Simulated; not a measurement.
Debugging a polarisability from point charges of ClH6NSi2, SMILES [SiH3]N[SiH2]Cl (the DFT code, driven from Python).

The script, `clh6nsi2.py`:
```python
'''Dipole of ClH6NSi2 in the field of point charges.'''

from dataclasses import dataclass

import dft
import numpy as np


@dataclass
class Settings:
    basis: str = 'def2-SVPD'
    xc: str = 'cam_b3lyp'


settings = Settings()


def main() -> None:
    geometry = (
        dft.Crystal.molecule()
        .atom('Si', (-0.1743, 1.3139, 0.4172))
        .atom('N', (-0.7848, -0.231, 0.2678))
        .atom('Si', (0.2873, -1.1286, -0.6537))
        .atom('Cl', (-0.2236, -3.0671, -0.652))
        .atom('H', (-0.0791, 1.9656, -0.9514))
        .atom('H', (-1.2212, 2.1129, 1.2049))
        .atom('H', (1.0872, 1.3531, 1.1463))
        .atom('H', (-0.829, -0.6261, 1.1825))
        .atom('H', (0.3708, -0.6352, -1.9979))
        .atom('H', (4.13897, -2.78218, 0.0982))
    )

    calculation = (
        geometry.calculation()
        .basis(gaussian=settings.basis)
        .functional(settings.xc)
        .forces()
    )
    # charges +q and -q at -R and +R make a nearly even field 2 k q / R^2 at the centre
    centre = np.mean([site.position_ang for site in geometry.cartesian_sites], axis=0)
    field = 2 * 14.399645 * 3.0 / 40.0 ** 2


    def dipole(axis, sign):
        arm = 40.0 * np.eye(3)[axis]
        pair = [{'charge': sign * 3.0, 'position_ang': (centre - arm).tolist()}, {'charge': -sign * 3.0, 'position_ang': (centre + arm).tolist()}]
        deck = calculation.input().set(dft.key.basis.gaussian.point_charges, pair)
        return np.array(dft.Session.from_dict(deck).plan().execute().report['charge_distribution']['dipole_moment_e_ang'])


    print(f'field {field:.4f} V/A')
    alpha = np.array([(dipole(axis, 1) - dipole(axis, -1)) / (2 * field) * 14.399645 for axis in range(3)])
    print('polarisability tensor (A^3)')
    print(np.array2string(alpha, precision=3, suppress_small=True))
    print(f'mean {np.trace(alpha) / 3:.3f} A^3 = {np.trace(alpha) / 3 / 0.14818471:.2f} bohr^3')


if __name__ == '__main__':
    main()
```

`python clh6nsi2.py` gives:
```text
field 0.0540 V/A
polarisability tensor (A^3)
[[29.11  -8.71   1.881]
 [-8.534 18.69  -0.064]
 [ 1.864 -0.089 11.361]]
mean 19.721 A^3 = 133.08 bohr^3
```

No error stopped it. What is wrong with the input all the same?

The fault: one atom is pulled far from the rest. Mended:

```diff
--- before
+++ after
@@ -29,3 +29,3 @@
         .atom('H', (0.3708, -0.6352, -1.9979))
-        .atom('H', (4.13897, -2.78218, 0.0982))
+        .atom('H', (1.6498, -1.1087, 0.0392))
     )
```

The mended script runs so:

```console
$ python clh6nsi2.py
field 0.0540 V/A
polarisability tensor (A^3)
[[ 9.574 -0.087 -0.158]
 [-0.082 12.677  0.784]
 [-0.16   0.774  9.698]]
mean 10.650 A^3 = 71.87 bohr^3
```

The geometry is a force-field or estimated start, not a minimum of this method, and the basis set is short of its limit. The field of two point charges is only nearly even. Hardware and time: 58 s on 1 thread of Arm Neoverse V1 (shared host), peak memory 0.51 GiB.
